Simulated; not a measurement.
# ThI2 (fluorite): from the first guess to the electronic structure

What volume does ThI2 (fluorite) take, and is it a metal or an insulator at this level? The pressure is brought towards zero step by step, and the electronic structure follows. The start comes from a prototype table, not from a measured structure.

Computed with an electronic-structure code (DFT PBEsol, scalar-relativistic, plane waves, PAW, unless a step's input says otherwise).

3 further runs of the same task are left out: 2 that didn't finish, 1 set aside as unsound or not needed.

**1. The structure to begin with**

It takes space group Fm-3m (No. 225, cubic). Conventional cell: a = 8.118 Å, b = 8.118 Å, c = 8.118 Å, α = 90.00°, β = 90.00°, γ = 90.00°. Th (site symmetry m-3m) has 8 I at 3.51 Å as nearest neighbours. I (site symmetry -43m) is surrounded by 4 Th at 3.51 Å.

Structure file:

```cif
data_structure
_symmetry_space_group_name_H-M 'Fm-3m'
_symmetry_Int_Tables_number 225
_cell_length_a 8.1175
_cell_length_b 8.1175
_cell_length_c 8.1175
_cell_angle_alpha 90.000
_cell_angle_beta 90.000
_cell_angle_gamma 90.000
_cell_volume 534.90
loop_
_atom_site_label
_atom_site_type_symbol
_atom_site_symmetry_multiplicity
_atom_site_Wyckoff_symbol
_atom_site_fract_x
_atom_site_fract_y
_atom_site_fract_z
_atom_site_occupancy
Th1 Th 4 a 0.00000 0.00000 0.00000 1
I1 I 8 c 0.25000 0.75000 0.75000 1
```

**2. The first run (PBEsol, 4×4×4 mesh)**

Contents of input.yaml:

```yaml
crystal:
  lattice:
    - [0.0, 4.058769637, 4.058769637]
    - [4.058769637, 0.0, 4.058769637]
    - [4.058769637, 4.058769637, 0.0]
  atoms:
    - { symbol: Th, position: [0.0, 0.0, 0.0] }
    - { symbol: I, position: [0.25, 0.25, 0.25] }
    - { symbol: I, position: [0.75, 0.75, 0.75] }
basis:
  ecutwfc: 420
  ecutrho_ratio: 4
kpoints:
  mp_grid: { grid: [4, 4, 4] }
hamiltonian:
  xc: pbesol
scf:
  occupations: { method: gaussian, width: 0.05 }
output:
  forces: true
  stress: true
  eigenvalues: true
```

Started as:

```sh
$ dft run input.yaml --threads 4 --pin off --max-ram 4096MiB --backend cpu --events-out ev --progress --plain --runs-dir out
```

What it wrote, shortened:

```text
Warning: RAYON_NUM_THREADS=4 ignored (pool sized by the plan → 4); use --threads N
[...]
Pseudopotentials: kind: paw
Pseudopotential: Th, paw, valence charge 12, recommended cutoff 420 eV (normal), Th.paw
Pseudopotential: I, paw, valence charge 17, recommended cutoff 420 eV (normal), I.paw
Functional definition: PBEsol
[...]
Crystal: 3 atoms, lattice volume = 133.725 Å³
Basis set: ecut = 420 eV, 2637 PW (Γ), exchange–correlation on 80×80×80 points (8 copies of the dense FFT grid, shifted against one another)
Bands: 28, of which v1, the nominal top of the filled ones, is band 23 counted from 1 (22 counted from 0)
Symmetry: 48 space group operations
Space group: Fm-3m (ITA 225), of the structure as read, at distance tolerance 5.1e-5 Å
k-points: 8 of 64
[...]
SCF iter   1: F=—  HF=-27921.676670 eV  |F-HF|=—  |Δ(HF+E_count)|=         —  Δρ=7.76e-3  dr2=1.49e-1  ethr=1.77e-3  ⟨swp⟩=6.4  Hψ=938  notcnv=0
[...]
SCF iter   9: F=-27921.654328 eV  HF=-27921.654328 eV  |F-HF|=1.53e-8  |Δ(HF+E_count)|=   1.83e-8  Δρ=2.90e-6  dr2=1.90e-8  ethr=2.17e-10  ⟨swp⟩=6.6  Hψ=914  notcnv=0
[...]
SCF converged after 9 iterations
Free energy (F): -27921.654328 eV
[...]
E sigma→0 (E₀):  -27921.648995 eV
Entropy (-TS):   -0.010666 eV (-3.555 meV/atom)
Fermi energy:    8.600191 eV
[...]
--- Forces (eV/Å), atoms counted from 1 ---
  atom   1  Th    -0.00000000    -0.00000000     0.00000000
  atom   2  I     -0.00000000    -0.00000000    -0.00000000
  atom   3  I     -0.00000000    -0.00000000    -0.00000000
[...]
--- Stress (GPa, compression-positive) ---
       -6.797969       0.000000       0.000000
       -0.000000      -6.797969       0.000000
        0.000000       0.000000      -6.797969
  P = ⅓ Tr σ = -6.7980 GPa (-67.980 kbar)
--- Band table (eV; the first three rows and the last of 8) ---
[...]
```

It took 1.9 s on 4 threads of Arm Neoverse N1, shared host; peak memory 0.45 GiB.

Read off: volume 44.575 Å³/atom, pressure -6.80 GPa, no gap.

**3. Next volume: 42.555 Å³/atom (PBEsol, 4×4×4 mesh)**

input.yaml, as its differences from that of step 2:

```diff
@@ -2,5 +2,5 @@
   lattice:
-    - [0.0, 4.058769637, 4.058769637]
-    - [4.058769637, 0.0, 4.058769637]
-    - [4.058769637, 4.058769637, 0.0]
+    - [0.0, 3.9965051399, 3.9965051399]
+    - [3.9965051399, 0.0, 3.9965051399]
+    - [3.9965051399, 3.9965051399, 0.0]
   atoms:
```

Started as:

```sh
$ dft run input.yaml --threads 4 --pin off --max-ram 4096MiB --backend cpu --events-out ev --progress --plain --runs-dir out
```

What it wrote, shortened:

```text
Warning: RAYON_NUM_THREADS=4 ignored (pool sized by the plan → 4); use --threads N
[...]
Pseudopotentials: kind: paw
Pseudopotential: Th, paw, valence charge 12, recommended cutoff 420 eV (normal), Th.paw
Pseudopotential: I, paw, valence charge 17, recommended cutoff 420 eV (normal), I.paw
Functional definition: PBEsol
[...]
Crystal: 3 atoms, lattice volume = 127.665 Å³
Basis set: ecut = 420 eV, 2445 PW (Γ), exchange–correlation on 80×80×80 points (8 copies of the dense FFT grid, shifted against one another)
Bands: 28, of which v1, the nominal top of the filled ones, is band 23 counted from 1 (22 counted from 0)
Symmetry: 48 space group operations
Space group: Fm-3m (ITA 225), of the structure as read, at distance tolerance 5.0e-5 Å
k-points: 8 of 64
[...]
SCF iter   1: F=—  HF=-27921.920194 eV  |F-HF|=—  |Δ(HF+E_count)|=         —  Δρ=7.26e-3  dr2=1.25e-1  ethr=1.77e-3  ⟨swp⟩=6.4  Hψ=948  notcnv=0
[...]
SCF iter  10: F=-27921.900539 eV  HF=-27921.900539 eV  |F-HF|=3.59e-8  |Δ(HF+E_count)|=   4.30e-8  Δρ=4.60e-6  dr2=4.28e-8  ethr=2.17e-10  ⟨swp⟩=3.5  Hψ=786  notcnv=0
[...]
SCF converged after 10 iterations
Free energy (F): -27921.900539 eV
[...]
E sigma→0 (E₀):  -27921.895203 eV
Entropy (-TS):   -0.010672 eV (-3.557 meV/atom)
Fermi energy:    9.152193 eV
[...]
--- Forces (eV/Å), atoms counted from 1 ---
  atom   1  Th    -0.00000000     0.00000000    -0.00000000
  atom   2  I      0.00000000     0.00000000    -0.00000000
  atom   3  I     -0.00000000     0.00000000    -0.00000000
[...]
--- Stress (GPa, compression-positive) ---
       -6.205812      -0.000000      -0.000000
        0.000000      -6.205812      -0.000000
       -0.000000       0.000000      -6.205812
  P = ⅓ Tr σ = -6.2058 GPa (-62.058 kbar)
--- Band table (eV; the first three rows and the last of 8) ---
[...]
```

Run time: 2 s. Hardware: 4 threads of Arm Neoverse N1, shared host; peak memory 0.44 GiB.

This gives: volume 42.555 Å³/atom, pressure -6.21 GPa, no gap.

**4. Stepping to 40.427 Å³/atom (PBEsol, 4×4×4 mesh)**

input.yaml, as its differences from that of step 3:

```diff
@@ -2,5 +2,5 @@
   lattice:
-    - [0.0, 3.9965051399, 3.9965051399]
-    - [3.9965051399, 0.0, 3.9965051399]
-    - [3.9965051399, 3.9965051399, 0.0]
+    - [0.0, 3.9287546762, 3.9287546762]
+    - [3.9287546762, 0.0, 3.9287546762]
+    - [3.9287546762, 3.9287546762, 0.0]
   atoms:
```

Started as:

```sh
$ dft run input.yaml --threads 4 --pin off --max-ram 4096MiB --backend cpu --events-out ev --progress --plain --runs-dir out
```

What it wrote, shortened:

```text
Warning: RAYON_NUM_THREADS=4 ignored (pool sized by the plan → 4); use --threads N
[...]
Pseudopotentials: kind: paw
Pseudopotential: Th, paw, valence charge 12, recommended cutoff 420 eV (normal), Th.paw
Pseudopotential: I, paw, valence charge 17, recommended cutoff 420 eV (normal), I.paw
Functional definition: PBEsol
[...]
Crystal: 3 atoms, lattice volume = 121.282 Å³
Basis set: ecut = 420 eV, 2421 PW (Γ), exchange–correlation on 80×80×80 points (8 copies of the dense FFT grid, shifted against one another)
Bands: 28, of which v1, the nominal top of the filled ones, is band 23 counted from 1 (22 counted from 0)
Symmetry: 48 space group operations
Space group: Fm-3m (ITA 225), of the structure as read, at distance tolerance 4.9e-5 Å
k-points: 8 of 64
[...]
SCF iter   1: F=—  HF=-27922.147600 eV  |F-HF|=—  |Δ(HF+E_count)|=         —  Δρ=6.52e-3  dr2=9.14e-2  ethr=1.77e-3  ⟨swp⟩=6.5  Hψ=950  notcnv=0
[...]
SCF iter   9: F=-27922.132613 eV  HF=-27922.132613 eV  |F-HF|=2.98e-9  |Δ(HF+E_count)|=   2.09e-8  Δρ=2.19e-6  dr2=6.86e-9  ethr=2.17e-10  ⟨swp⟩=8.2  Hψ=1043  notcnv=0
[...]
SCF converged after 9 iterations
Free energy (F): -27922.132613 eV
[...]
E sigma→0 (E₀):  -27922.127476 eV
Entropy (-TS):   -0.010274 eV (-3.425 meV/atom)
Fermi energy:    9.794094 eV
[...]
--- Forces (eV/Å), atoms counted from 1 ---
  atom   1  Th    -0.00000000     0.00000000     0.00000000
  atom   2  I     -0.00000000    -0.00000000     0.00000000
  atom   3  I     -0.00000000     0.00000000    -0.00000000
[...]
--- Stress (GPa, compression-positive) ---
       -5.302639      -0.000000       0.000000
       -0.000000      -5.302639       0.000000
       -0.000000       0.000000      -5.302639
  P = ⅓ Tr σ = -5.3026 GPa (-53.026 kbar)
--- Band table (eV; the first three rows and the last of 8) ---
[...]
```

Run time: 1.7 s. Hardware: 4 threads of Arm Neoverse N1, shared host; peak memory 0.44 GiB.

Result: volume 40.427 Å³/atom, pressure -5.30 GPa, a metal on this mesh.

**5. Stepping to 38.406 Å³/atom (PBEsol, 4×4×4 mesh)**

input.yaml, as its differences from that of step 4:

```diff
@@ -2,5 +2,5 @@
   lattice:
-    - [0.0, 3.9287546762, 3.9287546762]
-    - [3.9287546762, 0.0, 3.9287546762]
-    - [3.9287546762, 3.9287546762, 0.0]
+    - [0.0, 3.8621527474, 3.8621527474]
+    - [3.8621527474, 0.0, 3.8621527474]
+    - [3.8621527474, 3.8621527474, 0.0]
   atoms:
```

Started as:

```sh
$ dft run input.yaml --threads 4 --pin off --max-ram 4096MiB --backend cpu --events-out ev --progress --plain --runs-dir out
```

What it wrote, shortened:

```text
Warning: RAYON_NUM_THREADS=4 ignored (pool sized by the plan → 4); use --threads N
[...]
Pseudopotentials: kind: paw
Pseudopotential: Th, paw, valence charge 12, recommended cutoff 420 eV (normal), Th.paw
Pseudopotential: I, paw, valence charge 17, recommended cutoff 420 eV (normal), I.paw
Functional definition: PBEsol
[...]
Crystal: 3 atoms, lattice volume = 115.217 Å³
Basis set: ecut = 420 eV, 2229 PW (Γ), exchange–correlation on 80×80×80 points (8 copies of the dense FFT grid, shifted against one another)
Bands: 28, of which v1, the nominal top of the filled ones, is band 23 counted from 1 (22 counted from 0)
Symmetry: 48 space group operations
Space group: Fm-3m (ITA 225), of the structure as read, at distance tolerance 4.9e-5 Å
k-points: 8 of 64
[...]
SCF iter   1: F=—  HF=-27922.319226 eV  |F-HF|=—  |Δ(HF+E_count)|=         —  Δρ=5.97e-3  dr2=7.01e-2  ethr=1.77e-3  ⟨swp⟩=5.9  Hψ=955  notcnv=0
[...]
SCF iter   8: F=-27922.307765 eV  HF=-27922.307765 eV  |F-HF|=1.86e-8  |Δ(HF+E_count)|=   5.73e-7  Δρ=6.53e-6  dr2=8.25e-8  ethr=2.17e-10  ⟨swp⟩=7.2  Hψ=1142  notcnv=0
[...]
SCF converged after 8 iterations
Free energy (F): -27922.307765 eV
[...]
E sigma→0 (E₀):  -27922.302595 eV
Entropy (-TS):   -0.010341 eV (-3.447 meV/atom)
Fermi energy:    10.455339 eV
[...]
--- Forces (eV/Å), atoms counted from 1 ---
  atom   1  Th    -0.00000000     0.00000000    -0.00000000
  atom   2  I     -0.00000000    -0.00000000    -0.00000000
  atom   3  I     -0.00000000    -0.00000000    -0.00000000
[...]
--- Stress (GPa, compression-positive) ---
       -3.862383       0.000000       0.000000
       -0.000000      -3.862383       0.000000
       -0.000000       0.000000      -3.862383
  P = ⅓ Tr σ = -3.8624 GPa (-38.624 kbar)
--- Band table (eV; the first three rows and the last of 8) ---
[...]
```

Wall time 1.7 s (4 threads of Arm Neoverse N1, shared host); peak memory 0.44 GiB.

In short: volume 38.406 Å³/atom, pressure -3.86 GPa, metallic.

**6. Stepping to 36.486 Å³/atom (PBEsol, 4×4×4 mesh)**

input.yaml, as its differences from that of step 5:

```diff
@@ -2,5 +2,5 @@
   lattice:
-    - [0.0, 3.8621527474, 3.8621527474]
-    - [3.8621527474, 0.0, 3.8621527474]
-    - [3.8621527474, 3.8621527474, 0.0]
+    - [0.0, 3.7966798829, 3.7966798829]
+    - [3.7966798829, 0.0, 3.7966798829]
+    - [3.7966798829, 3.7966798829, 0.0]
   atoms:
```

Started as:

```sh
$ dft run input.yaml --threads 4 --pin off --max-ram 4096MiB --backend cpu --events-out ev --progress --plain --runs-dir out
```

What it wrote, shortened:

```text
Warning: RAYON_NUM_THREADS=4 ignored (pool sized by the plan → 4); use --threads N
[...]
Pseudopotentials: kind: paw
Pseudopotential: Th, paw, valence charge 12, recommended cutoff 420 eV (normal), Th.paw
Pseudopotential: I, paw, valence charge 17, recommended cutoff 420 eV (normal), I.paw
Functional definition: PBEsol
[...]
Crystal: 3 atoms, lattice volume = 109.457 Å³
Basis set: ecut = 420 eV, 2109 PW (Γ), exchange–correlation on 72×72×72 points (8 copies of the dense FFT grid, shifted against one another)
Bands: 28, of which v1, the nominal top of the filled ones, is band 23 counted from 1 (22 counted from 0)
Symmetry: 48 space group operations
Space group: Fm-3m (ITA 225), of the structure as read, at distance tolerance 4.8e-5 Å
k-points: 8 of 64
[...]
SCF iter   1: F=—  HF=-27922.421728 eV  |F-HF|=—  |Δ(HF+E_count)|=         —  Δρ=5.55e-3  dr2=5.35e-2  ethr=1.77e-3  ⟨swp⟩=5.9  Hψ=954  notcnv=0
[...]
SCF iter   8: F=-27922.413572 eV  HF=-27922.413572 eV  |F-HF|=1.44e-8  |Δ(HF+E_count)|=   1.15e-6  Δρ=9.28e-6  dr2=9.71e-8  ethr=2.17e-10  ⟨swp⟩=7.4  Hψ=1189  notcnv=0
[...]
SCF converged after 8 iterations
Free energy (F): -27922.413572 eV
[...]
E sigma→0 (E₀):  -27922.408260 eV
Entropy (-TS):   -0.010624 eV (-3.541 meV/atom)
Fermi energy:    11.146299 eV
[...]
--- Forces (eV/Å), atoms counted from 1 ---
  atom   1  Th    -0.00000000    -0.00000000     0.00000000
  atom   2  I      0.00000000     0.00000000     0.00000000
  atom   3  I      0.00000000    -0.00000000     0.00000000
[...]
--- Stress (GPa, compression-positive) ---
       -1.917885      -0.000000       0.000000
        0.000000      -1.917885       0.000000
       -0.000000       0.000000      -1.917885
  P = ⅓ Tr σ = -1.9179 GPa (-19.179 kbar)
--- Band table (eV; the first three rows and the last of 8) ---
[...]
```

It took 1.6 s on 4 threads of Arm Neoverse N1, shared host; peak memory 0.42 GiB.

In short: volume 36.486 Å³/atom, pressure -1.92 GPa, metallic.

**7. Stepping to 35.015 Å³/atom (PBEsol, 4×4×4 mesh)**

input.yaml, as its differences from that of step 6:

```diff
@@ -2,5 +2,5 @@
   lattice:
-    - [0.0, 3.7966798829, 3.7966798829]
-    - [3.7966798829, 0.0, 3.7966798829]
-    - [3.7966798829, 3.7966798829, 0.0]
+    - [0.0, 3.7449881546, 3.7449881546]
+    - [3.7449881546, 0.0, 3.7449881546]
+    - [3.7449881546, 3.7449881546, 0.0]
   atoms:
```

Started as:

```sh
$ dft run input.yaml --threads 4 --pin off --max-ram 4096MiB --backend cpu --events-out ev --progress --plain --runs-dir out
```

What it wrote, shortened:

```text
Warning: RAYON_NUM_THREADS=4 ignored (pool sized by the plan → 4); use --threads N
[...]
Pseudopotentials: kind: paw
Pseudopotential: Th, paw, valence charge 12, recommended cutoff 420 eV (normal), Th.paw
Pseudopotential: I, paw, valence charge 17, recommended cutoff 420 eV (normal), I.paw
Functional definition: PBEsol
[...]
Crystal: 3 atoms, lattice volume = 105.046 Å³
Basis set: ecut = 420 eV, 2085 PW (Γ), exchange–correlation on 72×72×72 points (8 copies of the dense FFT grid, shifted against one another)
Bands: 28, of which v1, the nominal top of the filled ones, is band 23 counted from 1 (22 counted from 0)
Symmetry: 48 space group operations
Space group: Fm-3m (ITA 225), of the structure as read, at distance tolerance 4.7e-5 Å
k-points: 8 of 64
[...]
SCF iter   1: F=—  HF=-27922.444716 eV  |F-HF|=—  |Δ(HF+E_count)|=         —  Δρ=5.30e-3  dr2=4.32e-2  ethr=1.77e-3  ⟨swp⟩=5.9  Hψ=988  notcnv=0
[...]
SCF iter   9: F=-27922.440229 eV  HF=-27922.440229 eV  |F-HF|=1.02e-9  |Δ(HF+E_count)|=   4.16e-8  Δρ=2.55e-6  dr2=7.40e-9  ethr=2.17e-10  ⟨swp⟩=8.4  Hψ=1007  notcnv=0
[...]
SCF converged after 9 iterations
Free energy (F): -27922.440229 eV
[...]
E sigma→0 (E₀):  -27922.434778 eV
Entropy (-TS):   -0.010901 eV (-3.634 meV/atom)
Fermi energy:    11.722013 eV
[...]
--- Forces (eV/Å), atoms counted from 1 ---
  atom   1  Th    -0.00000000    -0.00000000     0.00000000
  atom   2  I     -0.00000000     0.00000000    -0.00000000
  atom   3  I     -0.00000000     0.00000000    -0.00000000
[...]
--- Stress (GPa, compression-positive) ---
        0.062782      -0.000000       0.000000
       -0.000000       0.062782       0.000000
        0.000000      -0.000000       0.062782
  P = ⅓ Tr σ = 0.0628 GPa (0.628 kbar)
--- Band table (eV; the first three rows and the last of 8) ---
[...]
```

It took 1.6 s on 4 threads of Arm Neoverse N1, shared host; peak memory 0.42 GiB.

In short: volume 35.015 Å³/atom, pressure 0.06 GPa, metallic.

**8. The same volume on a finer mesh**

input.yaml, as its differences from that of step 7:

```diff
@@ -13,3 +13,3 @@
 kpoints:
-  mp_grid: { grid: [4, 4, 4] }
+  mp_grid: { grid: [8, 8, 8] }
 hamiltonian:
```

Started as:

```sh
$ dft run input.yaml --threads 4 --pin off --max-ram 4096MiB --backend cpu --events-out ev --progress --plain --runs-dir out
```

What it wrote, shortened:

```text
Warning: RAYON_NUM_THREADS=4 ignored (pool sized by the plan → 4); use --threads N
[...]
Pseudopotentials: kind: paw
Pseudopotential: Th, paw, valence charge 12, recommended cutoff 420 eV (normal), Th.paw
Pseudopotential: I, paw, valence charge 17, recommended cutoff 420 eV (normal), I.paw
Functional definition: PBEsol
[...]
Crystal: 3 atoms, lattice volume = 105.046 Å³
Basis set: ecut = 420 eV, 2085 PW (Γ), exchange–correlation on 72×72×72 points (8 copies of the dense FFT grid, shifted against one another)
Bands: 28, of which v1, the nominal top of the filled ones, is band 23 counted from 1 (22 counted from 0)
Symmetry: 48 space group operations
Space group: Fm-3m (ITA 225), of the structure as read, at distance tolerance 4.7e-5 Å
k-points: 29 of 512
[...]
SCF iter   1: F=—  HF=-27922.453016 eV  |F-HF|=—  |Δ(HF+E_count)|=         —  Δρ=4.98e-3  dr2=3.92e-2  ethr=1.77e-3  ⟨swp⟩=6.0  Hψ=3641  notcnv=0
[...]
SCF iter   8: F=-27922.451507 eV  HF=-27922.451507 eV  |F-HF|=4.51e-9  |Δ(HF+E_count)|=   3.87e-8  Δρ=1.90e-6  dr2=7.29e-9  ethr=2.17e-10  ⟨swp⟩=8.7  Hψ=3478  notcnv=0
[...]
SCF converged after 8 iterations
Free energy (F): -27922.451507 eV
[...]
E sigma→0 (E₀):  -27922.448783 eV
Entropy (-TS):   -0.005448 eV (-1.816 meV/atom)
Fermi energy:    11.677257 eV
[...]
--- Forces (eV/Å), atoms counted from 1 ---
  atom   1  Th    -0.00000000    -0.00000000     0.00000000
  atom   2  I      0.00000000     0.00000000    -0.00000000
  atom   3  I      0.00000000    -0.00000000     0.00000000
[...]
--- Stress (GPa, compression-positive) ---
       -0.015568       0.000000       0.000000
       -0.000000      -0.015568       0.000000
       -0.000000       0.000000      -0.015568
  P = ⅓ Tr σ = -0.0156 GPa (-0.156 kbar)
--- Band table (eV; the first three rows and the last of 29) ---
[...]
```

Run time: 3.3 s. Hardware: 4 threads of Arm Neoverse N1, shared host; peak memory 0.47 GiB.

This gives: volume 35.015 Å³/atom, pressure -0.02 GPa, a metal on this mesh.

**9. The volume search in one table**

| step | level | mesh | relaxed | volume (Å³/atom) | pressure (GPa) |
| --- | --- | --- | --- | --- | --- |
| 2 | PBEsol | 4×4×4 | nothing | 44.575 | -6.80 |
| 3 | PBEsol | 4×4×4 | nothing | 42.555 | -6.21 |
| 4 | PBEsol | 4×4×4 | nothing | 40.427 | -5.30 |
| 5 | PBEsol | 4×4×4 | nothing | 38.406 | -3.86 |
| 6 | PBEsol | 4×4×4 | nothing | 36.486 | -1.92 |
| 7 | PBEsol | 4×4×4 | nothing | 35.015 | 0.06 |
| 8 | PBEsol | 8×8×8 | nothing | 35.015 | -0.02 |

How the cell compares, before and after:

| cell as typed | before | after | change |
| --- | --- | --- | --- |
| a (Å) | 5.740 | 5.296 | -7.7 % |
| b (Å) | 5.740 | 5.296 | -7.7 % |
| c (Å) | 5.740 | 5.296 | -7.7 % |
| volume (Å³/atom) | 44.575 | 35.015 | -21.4 % |
| shortest distance (Å) | 3.515 | 3.243 | -7.7 % |
| space group | Fm-3m | Fm-3m | same |

[end of part 1 of 2]
